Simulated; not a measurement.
Predict the output of the script below (the DFT code, driven from Python).

`energy.py`
```python
"""Electronic structure of the C4H8Si molecule."""

from pathlib import Path
import json

import dft as az


def main() -> None:
    mol = (
        az.Crystal.molecule()
        .atom("C", (-2.397, 0.7637, 1.5946))
        .atom("C", (-1.3945, 0.2631, 1.3938))
        .atom("Si", (0.2226, -0.5788, 1.0848))
        .atom("C", (1.2118, 0.1249, -0.4046))
        .atom("C", (0.4166, -0.0632, -1.7484))
        .atom("H", (-3.3822, 1.3048, 1.7501))
        .atom("H", (1.1511, -0.4064, 2.2947))
        .atom("H", (0.0826, -2.021, 0.9003))
        .atom("H", (2.1242, -0.349, -0.4321))
        .atom("H", (1.3253, 1.1829, -0.2113))
        .atom("H", (0.2311, -1.113, -1.9381))
        .atom("H", (-0.5362, 0.4609, -1.7111))
        .atom("H", (0.9651, 0.3961, -2.5581))
    )

    calc = (
        mol.calculation()
        .basis(gaussian="def2-SVP")  # the orbital basis, by name
        .functional("pbe")
        .orbitals()
    )
    outcome = calc.run(threads=1, pin="off", runs_dir="c4h8si_runs")
    r = outcome.report

    print(f"E = {r['free_energy_ev']:.6f} eV = {r['free_energy_ev'] / 27.211386246:.7f} Ha")
    print("converged:", r["converged"], " doubts:", r["published_state_doubts"] or "none")

    field = r["mean_field"]
    print("<S^2> =", round(abs(field["state"]["spin_squared"]), 4), " all-electron relativity setting:", field["relativity"])
    print("passes:", field["passes"])
    if "symmetry" in field:
        print("occupied orbitals by irrep:", field["symmetry"]["occupied"])

    lines = Path(r["orbitals_path"]).read_text().splitlines()
    field_of = lambda key: [line.split("=")[1].strip() for line in lines if line.startswith(key)]
    orbitals = [(27.211386 * float(e), s, float(n)) for e, s, n in zip(field_of("Ene="), field_of("Spin="), field_of("Occup="))]
    homo = max(e for e, _, n in orbitals if n > 0.5)
    lumo = min(e for e, _, n in orbitals if n < 0.5)
    print(f"HOMO {homo:.3f} eV, LUMO {lumo:.3f} eV, gap {lumo - homo:.3f} eV")
    with open("c4h8si.json", "w") as handle:
        json.dump({k: r[k] for k in ("free_energy_ev", "reference_energy_ev", "n_occupied", "n_virtual")}, handle, indent=1)


if __name__ == "__main__":
    main()
```

```console
$ python energy.py
E = -12137.907042 eV = -446.0598564 Ha
converged: True  doubts: none
<S^2> = 0.0  all-electron relativity setting: none
passes: {'evaluations': 16, 'products': 12}
occupied orbitals by irrep: [{'A': 23}, {'A': 23}]
HOMO -6.781 eV, LUMO -0.563 eV, gap 6.218 eV
```

It writes `c4h8si.json`:
```json
{
 "free_energy_ev": -12137.907042311464,
 "reference_energy_ev": -12137.907042311464,
 "n_occupied": [
  23,
  23
 ],
 "n_virtual": [
  91,
  91
 ]
}
```

Caveats:
- Total energies depend on the basis set; only differences at equal settings carry meaning.
- The geometry is a force-field or estimated start, not a minimum of this method, and the basis set is short of its limit.
- Levels such as HOMO and LUMO are orbital energies: with these approximate functionals they aren't the ionisation energy and electron affinity, and their gap isn't the fundamental gap.
- Run time: 3.7 s on 1 thread of Arm Neoverse V1, on a shared host, peak memory 0.2 GiB.
